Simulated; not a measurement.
# EuMn2As2: the cost of one run

Program: an electronic-structure code. Level of theory: DFT PBE+U (U_eff = 6 eV on Eu 4f), scalar-relativistic, plane waves, PAW. These are calculated values, not measurements.

**1. The starting structure**

It takes space group P-3m1 (No. 164, trigonal). The conventional cell has a = 4.287 Å, b = 4.287 Å, c = 7.225 Å, α = 90.00°, β = 90.00°, γ = 120.00°. Around Eu (site symmetry -3m) lie 6 As at 3.11 Å. Mn (site symmetry 3m) is surrounded by 4 As at 2.60 to 2.62 Å. As (site symmetry 3m) has 4 Mn at 2.60 to 2.62 Å and 3 Eu at 3.11 Å as nearest neighbours.

Coordinates:

```
Eu Mn As
1.0
     4.28700    0.00000    0.00000
    -2.14350    3.71265    0.00000
     0.00000    0.00000    7.22500
Eu Mn As
1 2 2
Direct
  0.00000 0.00000 0.00000
  0.33333 0.66667 0.62000
  0.66667 0.33333 0.38000
  0.33333 0.66667 0.26000
  0.66667 0.33333 0.74000
```

The moments start at Eu 7.00; Mn 3.50 μB.

**2. First run, at the start cell**

input.yaml

```yaml
crystal:
  lattice:
    - [4.287, 0.0, 0.0]
    - [-2.1435, 3.712650906, 0.0]
    - [0.0, 0.0, 7.225]
  atoms:
    - { symbol: Eu, position: [0.0, 0.0, 0.0], spin: 7.0 }
    - { symbol: Mn, position: [0.3333333333, 0.6666666667, 0.62], spin: 3.5 }
    - { symbol: Mn, position: [0.6666666667, 0.3333333333, 0.38], spin: 3.5 }
    - { symbol: As, position: [0.3333333333, 0.6666666667, 0.26] }
    - { symbol: As, position: [0.6666666667, 0.3333333333, 0.74] }
basis:
  ecutwfc: 420
  ecutrho_ratio: 4
kpoints:
  mp_grid: { grid: [4, 4, 2] }
hamiltonian:
  xc: pbe
  hubbard: { sites: [{ species: Eu, l: f, u_eff: 6.0 }] }
scf:
  occupations: { method: gaussian, width: 0.05 }
output:
  forces: true
  stress: true
  eigenvalues: true
  populations: true
  hubbard: { sites: [{ species: Eu, l: f }] }
magnetization:
  spin_polarized: true
```

Launch:

```bash
$ dft run input.yaml --threads 8 --pin off --max-ram 22528MiB --backend cpu --events-out ev --progress --plain --runs-dir out
```

What time and memory should one allow on 8 threads of AMD EPYC 9R45 (Zen 5), shared host?

About 3.2 s, with a peak of 0.74 GiB.
